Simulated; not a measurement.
# Pb2O: a trial structure relaxed, part 2 of 2

Aim: relax a trial structure of Pb2O and see where it ends.

DFT PBE, scalar-relativistic, plane waves, PAW. Earlier steps stand in the parts before.

### 4 Coarse relaxation, continued

The end of the coarse run is made exact in the group found at a tolerance of 0.06 Å and reduced to its primitive cell.

Contents of input.yaml:

```yaml
crystal:
  lattice:
    - [5.2947970199, 0.0, 0.0]
    - [-2.64739851, 4.5854287272, 0.0]
    - [0.0, 0.0, 2.9594013425]
  atoms:
    - { symbol: Pb, position: [0.3333333333, 0.6666666667, 0.5] }
    - { symbol: Pb, position: [0.6666666667, 0.3333333333, 0.5] }
    - { symbol: O, position: [0.0, 0.0, 0.0] }
basis:
  ecutwfc: 420
kpoints:
  mp_grid: { grid: [6, 6, 6] }
hamiltonian:
  xc: pbe
scf:
  occupations: { method: gaussian, width: 0.1 }
  lower_state_search: "off"
output:
  forces: true
  stress: true
  eigenvalues: true
relax:
  adjacent_minimum: "off"
  f_tol: 0.04
  max_steps: 70
  cell: { stress_tol: 0.4 }
```

Started as:

```console
dft run input.yaml --threads 1 --pin off --max-ram 2048MiB --backend cpu --events-out ev --progress --plain --runs-dir out
```

Output:

```text
Warning: RAYON_NUM_THREADS=1 ignored (pool sized by the plan → 1); use --threads N
[... 9 set-up lines as earlier in the session ...]
Crystal: 3 atoms, lattice volume = 71.851 Å³
Basis set: ecut = 420 eV, 1407 PW (Γ), exchange–correlation on 72×72×40 points (8 copies of the dense FFT grid, shifted against one another)
Bands: 21, of which v1, the nominal top of the filled ones, is band 17 counted from 1 (16 counted from 0)
[... 1 set-up line as earlier in the session ...]
Space group: P6/mmm (ITA 191), of the structure as read, at distance tolerance 4.2e-5 Å
k-points: 28 of 216
[... 8 set-up lines as earlier in the session ...]
SCF iter   1: F=—  HF=-24375.895058 eV  |F-HF|=—  |Δ(HF+E_count)|=         —  Δρ=3.32e-3  dr2=1.13e-2  ethr=1.77e-3  ⟨swp⟩=6.8  Hψ=3006  notcnv=0
preconditioner: auto → Kerker (q_TF=auto, 2.408 Å⁻¹)  [metal: Δε(μ)=0.031 eV  Ē_g=15.244 eV  σ=0.100 eV  W_gap=0.17  n_scr=14 (ndim 8)  ℏωp=25.5 eV  f_vac=0.000  D(μ)=2.90/eV (n_scr^D=26)]
SCF iter   2: F=—  HF=-24375.893174 eV  |F-HF|=—  |Δ(HF+E_count)|=   1.88e-3  Δρ=1.83e-3  dr2=3.92e-3  ethr=3.33e-5  ⟨swp⟩=1.2  Hψ=860  notcnv=0
SCF iter   3: F=—  HF=-24375.892850 eV  |F-HF|=—  |Δ(HF+E_count)|=   3.23e-4  Δρ=4.20e-4  dr2=1.27e-4  ethr=1.15e-5  ⟨swp⟩=2.4  Hψ=969  notcnv=0
SCF iter   4: F=—  HF=-24375.892837 eV  |F-HF|=—  |Δ(HF+E_count)|=   1.33e-5  Δρ=1.83e-4  dr2=2.94e-5  ethr=3.75e-7  ⟨swp⟩=3.0  Hψ=1103  notcnv=0
SCF iter   5: F=—  HF=-24375.892835 eV  |F-HF|=—  |Δ(HF+E_count)|=   2.19e-6  Δρ=5.65e-5  dr2=2.46e-6  ethr=8.64e-8  ⟨swp⟩=2.1  Hψ=1020  notcnv=0
SCF iter   6: F=—  HF=-24375.892835 eV  |F-HF|=—  |Δ(HF+E_count)|=   3.49e-7  Δρ=1.81e-5  dr2=2.43e-7  ethr=7.24e-9  ⟨swp⟩=2.3  Hψ=853  notcnv=0
SCF iter   7: F=-24375.892835 eV  HF=-24375.892835 eV  |F-HF|=3.99e-9  |Δ(HF+E_count)|=   1.88e-8  Δρ=4.60e-6  dr2=1.99e-8  ethr=2.94e-10  ⟨swp⟩=5.5  Hψ=2636  notcnv=0
SCF 1 converged in 7 iterations: F = -24375.892835 eV  dr2 = 1.99e-8
relax step   1: F+E_penalty+E_count = -24375.89283526 eV  Δ(F+E_penalty+E_count) = +0.000e0 eV  max|allowed force component| = 1.465e-16 eV/Å  Δτ_max = 0.0000 Å  P = +1.015 GPa  Ω = 71.851 Å³  (7 SCF iters, dr2 threshold 1.00e-7 eV, accepted)
Crystal: 3 atoms, lattice volume = 72.745 Å³
Basis set: ecut = 420 eV, 1421 PW (Γ), exchange–correlation on 72×72×40 points (8 copies of the dense FFT grid, shifted against one another)
[... 2 set-up lines as earlier in the session ...]
iter 1 solved again at ethr=1.09e-3 eV; its pass at ethr=3.10e-3 eV (dr2=3.71e-1 eV) is discarded
SCF iter   1: F=—  HF=-24376.064336 eV  |F-HF|=—  |Δ(HF+E_count)|=         —  Δρ=2.56e-2  dr2=3.72e-1  ethr=1.09e-3  ⟨swp⟩=1.0  Hψ=4003  notcnv=0
preconditioner: auto → none  [metal: Δε(μ)=0.002 eV  Ē_g=15.172 eV  σ=0.100 eV  W_gap=0.01  n_scr=8 (ndim 8)  ℏωp=25.4 eV  f_vac=0.000  D(μ)=4.75/eV (n_scr^D=44)]
SCF iter   2: F=—  HF=-24376.036572 eV  |F-HF|=—  |Δ(HF+E_count)|=   2.78e-2  Δρ=8.82e-3  dr2=2.83e-2  ethr=1.09e-3  ⟨swp⟩=1.1  Hψ=598  notcnv=0
SCF iter   3: F=—  HF=-24376.033689 eV  |F-HF|=—  |Δ(HF+E_count)|=   2.88e-3  Δρ=2.33e-3  dr2=4.77e-3  ethr=8.32e-5  ⟨swp⟩=1.0  Hψ=732  notcnv=0
SCF iter   4: F=—  HF=-24376.033596 eV  |F-HF|=—  |Δ(HF+E_count)|=   9.32e-5  Δρ=6.80e-4  dr2=4.13e-4  ethr=1.40e-5  ⟨swp⟩=1.0  Hψ=589  notcnv=0
SCF iter   5: F=—  HF=-24376.033621 eV  |F-HF|=—  |Δ(HF+E_count)|=   2.49e-5  Δρ=8.76e-5  dr2=4.14e-6  ethr=1.21e-6  ⟨swp⟩=1.1  Hψ=592  notcnv=0
SCF iter   6: F=—  HF=-24376.033706 eV  |F-HF|=—  |Δ(HF+E_count)|=   8.48e-5  Δρ=5.74e-5  dr2=2.16e-6  ethr=8.82e-10  ⟨swp⟩=7.5  Hψ=2908  notcnv=0
SCF iter   7: F=-24376.033705 eV  HF=-24376.033706 eV  |F-HF|=8.69e-8  |Δ(HF+E_count)|=   1.48e-7  Δρ=1.41e-5  dr2=1.29e-7  ethr=8.82e-10  ⟨swp⟩=3.1  Hψ=2140  notcnv=0
SCF 2 converged in 7 iterations: F = -24376.033705 eV  dr2 = 1.29e-7
relax step   2: F+E_penalty+E_count = -24376.03370543 eV  Δ(F+E_penalty+E_count) = -1.409e-1 eV  max|allowed force component| = 1.496e-16 eV/Å  Δτ_max = 0.0000 Å  P = -0.274 GPa  Ω = 72.745 Å³  energy of the carried Pulay correction = -9.086e-4 eV  (7 SCF iters, dr2 threshold 3.00e-7 eV, accepted)
Crystal: 3 atoms, lattice volume = 71.117 Å³
Basis set: ecut = 420 eV, 1385 PW (Γ), exchange–correlation on 72×72×40 points (8 copies of the dense FFT grid, shifted against one another)
iter 1 solved again at ethr=4.32e-4 eV; its pass at ethr=3.10e-3 eV (dr2=1.47e-1 eV) is discarded
SCF iter   1: F=—  HF=-24376.119850 eV  |F-HF|=—  |Δ(HF+E_count)|=         —  Δρ=1.60e-2  dr2=1.48e-1  ethr=4.32e-4  ⟨swp⟩=1.1  Hψ=3585  notcnv=0
preconditioner: auto → none  [metal: Δε(μ)=0.035 eV  Ē_g=15.281 eV  σ=0.100 eV  W_gap=0.20  n_scr=8 (ndim 8)  ℏωp=25.7 eV  f_vac=0.000  D(μ)=3.81/eV (n_scr^D=32)]
SCF iter   2: F=—  HF=-24376.096231 eV  |F-HF|=—  |Δ(HF+E_count)|=   2.36e-2  Δρ=2.85e-3  dr2=6.25e-3  ethr=4.32e-4  ⟨swp⟩=1.0  Hψ=588  notcnv=0
SCF iter   3: F=—  HF=-24376.095895 eV  |F-HF|=—  |Δ(HF+E_count)|=   3.37e-4  Δρ=8.34e-4  dr2=2.43e-4  ethr=1.84e-5  ⟨swp⟩=1.1  Hψ=654  notcnv=0
SCF iter   4: F=—  HF=-24376.096152 eV  |F-HF|=—  |Δ(HF+E_count)|=   2.57e-4  Δρ=1.28e-3  dr2=6.89e-4  ethr=7.15e-7  ⟨swp⟩=2.1  Hψ=816  notcnv=0
SCF iter   5: F=—  HF=-24376.096093 eV  |F-HF|=—  |Δ(HF+E_count)|=   5.85e-5  Δρ=4.60e-4  dr2=8.52e-5  ethr=7.15e-7  ⟨swp⟩=1.0  Hψ=588  notcnv=0
SCF iter   6: F=—  HF=-24376.096086 eV  |F-HF|=—  |Δ(HF+E_count)|=   6.92e-6  Δρ=1.44e-4  dr2=7.87e-6  ethr=2.51e-7  ⟨swp⟩=1.0  Hψ=588  notcnv=0
SCF iter   7: F=—  HF=-24376.096086 eV  |F-HF|=—  |Δ(HF+E_count)|=   7.01e-7  Δρ=5.18e-5  dr2=1.12e-6  ethr=2.31e-8  ⟨swp⟩=1.0  Hψ=596  notcnv=0
SCF iter   8: F=-24376.096085 eV  HF=-24376.096085 eV  |F-HF|=2.04e-8  |Δ(HF+E_count)|=   1.06e-7  Δρ=7.54e-6  dr2=2.56e-8  ethr=8.82e-10  ⟨swp⟩=4.8  Hψ=2004  notcnv=0
the search or the solves at the SCF's close seem to have found levels that the self-consistency loop had missed (the run counts 2). By its estimate they hold under 1e-12 electrons; where the run keeps them, the occupations were computed again with them
SCF 3 converged in 8 iterations: F = -24376.096085 eV  dr2 = 2.56e-8
relax step   3: F+E_penalty+E_count = -24376.09608541 eV  Δ(F+E_penalty+E_count) = -6.238e-2 eV  max|allowed force component| = 3.084e-17 eV/Å  Δτ_max = 0.0000 Å  P = +0.673 GPa  Ω = 71.117 Å³  energy of the carried Pulay correction = +1.079e-3 eV  (8 SCF iters, dr2 threshold 3.00e-7 eV, accepted)
[... 12 lines left out ...]
relax step   4: F+E_penalty+E_count = -24376.11987194 eV  Δ(F+E_penalty+E_count) = -2.379e-2 eV  max|allowed force component| = 2.930e-17 eV/Å  Δτ_max = 0.0000 Å  P = +0.623 GPa  Ω = 71.678 Å³  energy of the carried Pulay correction = +5.527e-4 eV  (7 SCF iters, dr2 threshold 3.00e-7 eV, accepted)
[... 12 lines left out ...]
relax step   5: F+E_penalty+E_count = -24376.12062767 eV  Δ(F+E_penalty+E_count) = -7.557e-4 eV  max|allowed force component| = 5.551e-17 eV/Å  Δτ_max = 0.0000 Å  P = -0.228 GPa  Ω = 72.705 Å³  energy of the carried Pulay correction = -6.586e-4 eV  (6 SCF iters, dr2 threshold 3.00e-7 eV, accepted)
[... 11 lines left out ...]
relax step   6: F+E_penalty+E_count = -24376.14087836 eV  Δ(F+E_penalty+E_count) = -2.025e-2 eV  max|allowed force component| = 5.243e-17 eV/Å  Δτ_max = 0.0000 Å  P = +0.086 GPa  Ω = 72.705 Å³  stress off target by 9.44e-1 GPa  SCF on the basis re-selected at this cell (its energy is not comparable with the rows above)  (6 SCF iters)
[... 12 lines left out ...]
relax step   7: F+E_penalty+E_count = -24376.14415771 eV  Δ(F+E_penalty+E_count) = -3.279e-3 eV  max|allowed force component| = 2.197e-17 eV/Å  Δτ_max = 0.0000 Å  P = +0.030 GPa  Ω = 73.130 Å³  energy of the carried Pulay correction = -5.720e-4 eV  (6 SCF iters, dr2 threshold 3.00e-7 eV, accepted)
iter 1 solved again at ethr=9.62e-8 eV; its pass at ethr=3.10e-3 eV (dr2=3.27e-5 eV) is discarded
SCF iter   1: F=—  HF=-24376.144730 eV  |F-HF|=—  |Δ(HF+E_count)|=         —  Δρ=7.56e-5  dr2=4.20e-7  ethr=9.62e-8  ⟨swp⟩=3.1  Hψ=4826  notcnv=0
preconditioner: auto → Kerker (q_TF=auto, 2.401 Å⁻¹)  [metal: Δε(μ)=0.059 eV  Ē_g=15.199 eV  σ=0.100 eV  W_gap=0.32  n_scr=20 (ndim 8)  ℏωp=25.3 eV  f_vac=0.000  D(μ)=2.40/eV (n_scr^D=20)]
SCF iter   2: F=—  HF=-24376.144736 eV  |F-HF|=—  |Δ(HF+E_count)|=   6.02e-6  Δρ=3.82e-5  dr2=9.57e-8  ethr=1.24e-9  ⟨swp⟩=2.0  Hψ=795  notcnv=0
SCF iter   3: F=—  HF=-24376.144742 eV  |F-HF|=—  |Δ(HF+E_count)|=   6.09e-6  Δρ=2.95e-6  dr2=5.28e-9  ethr=2.82e-10  ⟨swp⟩=2.0  Hψ=788  notcnv=0
iter 4 did not close the SCF: its close was put off for the readings that it lacked (scf_convergence_deferred on its scf_iter line)
SCF iter   4: F=-24376.144742 eV  HF=-24376.144742 eV  |F-HF|=2.44e-10  |Δ(HF+E_count)|=   1.35e-8  Δρ=8.57e-7  dr2=1.09e-9  ethr=1.55e-11  ⟨swp⟩=2.0  Hψ=768  notcnv=0
iter 5 did not close the SCF: its close was put off for the readings that it lacked (scf_convergence_deferred on its scf_iter line)
SCF iter   5: F=-24376.144742 eV  HF=-24376.144742 eV  |F-HF|=2.18e-11  |Δ(HF+E_count)|=  3.53e-10  Δρ=2.67e-7  dr2=9.02e-11  ethr=3.22e-12  ⟨swp⟩=2.4  Hψ=724  notcnv=0
SCF iter   6: F=-24376.144742 eV  HF=-24376.144742 eV  |F-HF|=0.00e0  |Δ(HF+E_count)|=  5.09e-11  Δρ=6.60e-8  dr2=2.05e-12  ethr=1.00e-12  ⟨swp⟩=3.5  Hψ=2254  notcnv=0
SCF 8 converged in 6 iterations: F = -24376.144742 eV  dr2 = 2.05e-12
relax step   8: F+E_penalty+E_count = -24376.14474177 eV  Δ(F+E_penalty+E_count) = -5.841e-4 eV  max|allowed force component| = 2.197e-17 eV/Å  Δτ_max = 0.0000 Å  P = +0.035 GPa  Ω = 73.130 Å³  stress off target by 7.20e-2 GPa  SCF on the basis re-selected at this cell (its energy is not comparable with the rows above)  (6 SCF iters)
basis re-selected at this cell: Δ(F+E_penalty+E_count) = -5.841e-4 eV, ΔP = +0.005 GPa vs the last step (what re-selecting the basis moved, of the pressure what is left beyond the Pulay correction that the steps carried, after the strain that the cell walked since its last selection, with what the two solves' SCF thresholds leave and, on support functions, any second-order correction that the steps lacked; it is no measure of the basis error at this ecutwfc). This SCF's stress stands 7.20e-2 GPa from its target on what of the cell is left free (relax.cell.stress_tol is 4.00e-1 GPa) and its largest allowed force component is 2.20e-17 eV/Å (relax.f_tol is 4.00e-2 eV/Å): within both
SCF converged after 6 iterations
Free energy (F): -24376.144742 eV
Harris-Foulkes:  -24376.144742 eV  (|F-HF|=0.00e0)
Internal energy: -24376.132751 eV  (E = F + TS)
E sigma→0 (E₀):  -24376.138746 eV
Entropy (-TS):   -0.011991 eV (-3.997 meV/atom)
Fermi energy:    8.647044 eV
--- Per-component energies (eV) ---
  E_band       = -121.782314
  E_kinetic    = 746.048180
  E_local      = -2450.206974  (includes V_loc(G=0)·N_el)
  E_nonlocal   = 748.349192
  E_hartree    = 947.409669
  E_xc         = -512.526126
  E_vxc        = -355.347546  (∫ρ·V_xc dr)
  E_paw        = -20969.016250  (= ΣΔE_a)
  E_vpaw       = -705.446888  (= ΣTr[D̂ρ^β])
  E_aug_tail   = 0.002346  (compensation charges beyond the density's cutoff)
  E_ewald      = -2886.192788
  E_smearing   = -0.011991  (= −TS)
  E_closure    = -0.000000  (closes the sum)
  Σ components = -24376.144742   (vs F -24376.144742, Δ=0.00e0)
--- Forces (eV/Å), atoms counted from 1 ---
  atom   1  Pb    -0.00000000     0.00000000     0.00000000
  atom   2  Pb     0.00000000     0.00000000    -0.00000000
  atom   3  O      0.00000000    -0.00000000     0.00000000
  max |Σ_I F_I| component: 1.05e-30 eV/Å
--- Stress (GPa, compression-positive) ---
        0.015809       0.000000      -0.000000
        0.000000       0.015809       0.000000
       -0.000000       0.000000       0.072043
  P = ⅓ Tr σ = 0.0346 GPa (0.346 kbar)
--- Band table (eV; the first three rows and the last of 28) ---
  k-point 0: bands = ["-8.8496", "-8.5923", "-8.5923", "-8.4420", "-8.4420", "-8.3987", "-8.2465", "-8.2465", "-8.1614", "-8.1614", "-6.9926", "-2.3977", "3.2839", "7.0047", "7.0047", "7.3656", "7.3656", "8.2804", "12.9780", "13.4549", "13.4549"]
  k-point 1: bands = ["-8.7797", "-8.5894", "-8.5894", "-8.4775", "-8.4775", "-8.3020", "-8.2435", "-8.2435", "-8.1852", "-8.1852", "-6.9367", "-2.1258", "3.5924", "7.1361", "7.1361", "7.7010", "7.7010", "7.8844", "10.3870", "13.4763", "13.4763"]
  k-point 2: bands = ["-8.6425", "-8.5840", "-8.5840", "-8.5471", "-8.5471", "-8.2433", "-8.2433", "-8.2265", "-8.2265", "-8.1054", "-6.8262", "-1.3999", "4.4659", "6.5052", "7.4187", "7.4187", "8.0763", "8.5075", "8.5075", "11.5899", "13.4822"]
  k-point 27: bands = ["-8.8748", "-8.6566", "-8.6304", "-8.6304", "-8.4307", "-8.4307", "-8.2141", "-8.0493", "-8.0493", "-7.8760", "-6.7163", "1.1679", "1.1679", "5.8495", "6.0470", "6.0470", "8.8254", "8.8254", "9.2926", "13.2070", "13.2070"]
--- Relaxed structure (6 steps of the walk, 6 accepted, 2 SCFs on fresh bases) ---
  F+E_penalty+E_count = -24376.14474177 eV   max|allowed force component| = 2.197e-17 eV/Å   (the final SCF, on the basis selected at the relaxed cell)
  cell:  # Å, volume = 73.1303 Å³
    - [5.0092302899827965, 2.7310525308596342e-11, 4.4448209155087867e-29]
    - [-2.50461514501505, 4.3381206845179365, 7.061451387193205e-18]
    - [-3.930162481343173e-33, 4.557407814792715e-18, 3.3653089818023716]
  atoms:
    - { symbol: Pb, position: [0.3333333333333333, 0.6666666666666666, 0.5] }
    - { symbol: Pb, position: [0.6666666666666665, 0.3333333333333333, 0.5] }
    - { symbol: O, position: [4.0111568291098636e-35, 1.236698695491762e-34, 3.7092061506874214e-68] }
```

Run time: 24 s. Hardware: 1 thread of Arm Neoverse V1, shared host; peak memory 0.35 GiB.

The steps of the relaxation:

| step | E - E(step 1) (eV/cell) | largest force component (eV/Å) | pressure (GPa) | volume (Å³) |
| --- | --- | --- | --- | --- |
| 1 | 0.0000 | 0.0000 | 1.01 | 71.85 |
| 2 | -0.1409 | 0.0000 | -0.27 | 72.74 |
| 3 | -0.2033 | 0.0000 | 0.67 | 71.12 |
| 4 | -0.2270 | 0.0000 | 0.62 | 71.68 |
| 5 | -0.2278 | 0.0000 | -0.23 | 72.71 |
| 6 | -0.2480 | 0.0000 | 0.09 | 72.71 |
| 7 | -0.2513 | 0.0000 | 0.03 | 73.13 |
| 8 | -0.2519 | 0.0000 | 0.03 | 73.13 |

Step 1 is the start. Steps 6, 8 each repeat the geometry before them on a plane-wave basis chosen anew, so the energy can jump there without any move.

|  | before | after | change |
| --- | --- | --- | --- |
| a (Å) | 5.295 | 5.009 | -5.4 % |
| b (Å) | 5.295 | 5.009 | -5.4 % |
| c (Å) | 2.959 | 3.365 | +13.7 % |
| volume (Å³/atom) | 23.95 | 24.38 | +1.8 % |
| shortest distance (Å) | 2.959 | 2.892 | -2.3 % |
| space group (0.01 Å) | P6/mmm | P6/mmm | same |

The run keeps the 24 symmetry operations of the start, so it could not have lowered the symmetry.

### 5 Full relaxation

The end of the coarse run is made exact in the group found at a tolerance of 0.06 Å and reduced to its primitive cell.

Contents of input.yaml:

```yaml
crystal:
  lattice:
    - [5.00923029, 0.0, 0.0]
    - [-2.504615145, 4.3381206845, 0.0]
    - [0.0, 0.0, 3.3653089818]
  atoms:
    - { symbol: Pb, position: [0.3333333333, 0.6666666667, 0.5] }
    - { symbol: Pb, position: [0.6666666667, 0.3333333333, 0.5] }
    - { symbol: O, position: [0.0, 0.0, 0.0] }
basis:
  ecutwfc: 420
kpoints:
  mp_grid: { grid: [12, 12, 14] }
hamiltonian:
  xc: pbe
scf:
  occupations: { method: gaussian, width: 0.1 }
output:
  forces: true
  stress: true
  eigenvalues: true
  write_density: true
  write_potential: true
  elf: true
  volumetric_format: npy
relax:
  adjacent_minimum: "off"
  f_tol: 0.01
  max_steps: 80
  cell: { stress_tol: 0.05 }
```

Started as:

```console
dft run input.yaml --threads 1 --pin off --max-ram 2048MiB --backend cpu --events-out ev --progress --plain --runs-dir out
```

Output, shortened:

```text
Warning: RAYON_NUM_THREADS=1 ignored (pool sized by the plan → 1); use --threads N
[...]
[... 4 set-up lines as earlier in the session ...]
[...]
Crystal: 3 atoms, lattice volume = 73.130 Å³
Basis set: ecut = 420 eV, 1433 PW (Γ), exchange–correlation on 72×72×48 points (8 copies of the dense FFT grid, shifted against one another)
Bands: 21, of which v1, the nominal top of the filled ones, is band 17 counted from 1 (16 counted from 0)
[... 2 set-up lines as earlier in the session ...]
k-points: 152 of 2016
[...]
SCF iter   1: F=—  HF=-24376.135213 eV  |F-HF|=—  |Δ(HF+E_count)|=         —  Δρ=8.79e-3  dr2=5.89e-2  ethr=1.77e-3  ⟨swp⟩=6.5  Hψ=16160  notcnv=0
[...]
        0.000000      -0.000066       0.000000
        0.000000       0.000000      -0.019048
  P = ⅓ Tr σ = -0.0064 GPa (-0.064 kbar)
--- Band table (eV; the first three rows and the last of 152) ---
  k-point 0: bands = ["-8.8718", "-8.6066", "-8.6066", "-8.4611", "-8.4611", "-8.4301", "-8.2652", "-8.2652", "-8.1853", "-8.1853", "-7.0241", "-2.4155", "3.2179", "6.9719", "6.9719", "7.3306", "7.3306", "8.2603", "12.9947", "13.4028", "13.4028"]
[...]
--- Relaxed structure (3 steps of the walk, 3 accepted, 1 SCFs on fresh bases) ---
  F+E_penalty+E_count = -24376.12781617 eV   max|allowed force component| = 1.542e-18 eV/Å   (the final SCF, on the basis selected at the relaxed cell)
  cell:  # Å, volume = 73.2830 Å³
    - [5.019041975755353, 0.0, 0.0]
    - [-2.5095209878776763, 4.3466178536645765, 0.0]
    - [0.0, 0.0, 3.3591638394954857]
  atoms:
    - { symbol: Pb, position: [0.33333333333333326, 0.6666666666666665, 0.5] }
    - { symbol: Pb, position: [0.6666666666666665, 0.33333333333333326, 0.5] }
    - { symbol: O, position: [1.337793503851224e-35, 2.0347933019168446e-35, 0.0] }
```

It took 63 s on 1 thread of Arm Neoverse V1, shared host; peak memory 0.48 GiB.

Step by step:

| step | energy from step 1 (eV/cell) | largest force component (eV/Å) | pressure (GPa) | volume (Å³) |
| --- | --- | --- | --- | --- |
| 1 | 0.0000 | 0.0000 | 0.15 | 73.13 |
| 2 | 0.0001 | 0.0000 | -0.12 | 73.44 |
| 3 | -0.0001 | 0.0000 | -0.01 | 73.28 |
| 4 | -0.0003 | 0.0000 | -0.01 | 73.28 |

Step 1 is the start. Step 4 repeats the geometry before it on a plane-wave basis chosen anew for that cell, so its energy need not be comparable with the rows above.

|  | before | after | change |
| --- | --- | --- | --- |
| a (Å) | 5.009 | 5.019 | +0.2 % |
| b (Å) | 5.009 | 5.019 | +0.2 % |
| c (Å) | 3.365 | 3.359 | -0.2 % |
| volume (Å³/atom) | 24.38 | 24.43 | +0.2 % |
| shortest distance (Å) | 2.892 | 2.898 | +0.2 % |
| space group (0.01 Å) | P6/mmm | P6/mmm | same |

Forces and stress were held to the start's 24 operations: a distortion of lower symmetry was not tested.

Density in a lattice plane of the grid's cell (edges 5.02 and 5.02 Å, at 0.500 of the third edge), which holds Pb.

Ten even steps from ' ' (0.04 e/Å³) to '@' (9.34 e/Å³):
```
                                                
                                                
                  ........                      
              ..::----::..                      
          ..::==++**++--::                      
          ::==##@@%%**--..                      
        ..--**@@@@%%++::..                      
        ::==**####++::..                        
      ....--====--::..                          
        ....::....              ....::....      
                            ..::--====--....    
                          ..::++####**==::      
                        ..::++%%@@@@**--..      
                        ..--**%%@@##==::        
                        ::--++**++==::..        
                        ..::----::..            
                        ........                
                                                
                                                
                                                
```
Columns run along the first of these edges and rows up along the second, over one cell in 24 and 20 even steps from the bottom left corner. Atoms in the plane (fractional): Pb at (0.33, 0.67), Pb at (0.67, 0.33).

ELF in the same plane.

Ten even steps from ' ' (0.00) to '@' (0.42):
```
        ..::--++####%%%%%%%%####++--..          
      ..::==**##%%%%%%@@%%%%%%##++--..          
    ..::==**%%@@@@@@%%@@@@@@%%##++--..          
....::++##%%@@%%**++++**%%@@@@##++--....        
::--++##%%@@##==......==%%@@%%##++--::..........
==++##%%@@##--        ==@@@@%%##++==------------
**##%%@@%%++..      ::##@@%%####****************
##%%%%@@##==..    ::**@@%%%%%%####%%%%%%%%%%####
%%%%%%@@%%++----++##@@%%%%%%%%%%%%@@@@@@@@@@%%%%
%%%%%%@@@@%%%%%%@@@@%%%%%%%%%%@@@@%%%%%%@@@@%%%%
%%%%%%@@@@@@@@@@%%%%%%%%%%%%@@##++----++%%@@%%%%
######%%%%%%%%%%####%%%%%%@@**::    ..==##@@%%%%
******************####%%@@##::      ..++%%@@%%##
==------------==++##%%@@@@==        --##@@%%##++
::..........::--++##%%@@%%==......==##@@%%##++--
..        ....--++##@@@@%%**++++**%%@@%%##++::..
            ..--++##%%@@@@@@%%@@@@@@%%**==::..  
            ..--++##%%%%%%@@%%%%%%##**==::..    
            ..--++####%%%%%%%%####++--::..      
          ..::--++##%%%%%%%%%%##++--::..        
```
Columns run along the first of these edges and rows up along the second, over one cell in 24 and 20 even steps from the bottom left corner. Atoms in the plane (fractional): Pb at (0.33, 0.67), Pb at (0.67, 0.33).

Both are smooth fields of the valence electrons: close to the nuclei they are not physical.

Maxima of ELF outside the ion cores: 0.86 in the shell around O, 0.6 Å from O.

### 6 Outcome

The summary covers parts 1 to 2. Changes of volume or cell count from the first structure of part 1.

| quantity | value |
| --- | --- |
| symmetry at the end (tolerance 0.05 Å) | space group P6/mmm (No. 191) |
| conventional cell | a = 5.019 Å, b = 5.019 Å, c = 3.359 Å, α = 90.00°, β = 90.00°, γ = 120.00° |
| volume | 24.43 Å³/atom |
| energy over the elements (uncorrected; H, N, O, F and Cl as molecules) | +0.56 eV/atom |
| gap on the mesh | none (metal) |

In words: The space group P6/mmm (No. 191) is kept, and the volume per atom grows by 4.3 % from the first guess. The formation energy is positive, so the separate elements lie lower. No finished test with a distortion of lower symmetry is shown, so the end may be a saddle point. Spin-orbit coupling is left out for Pb.
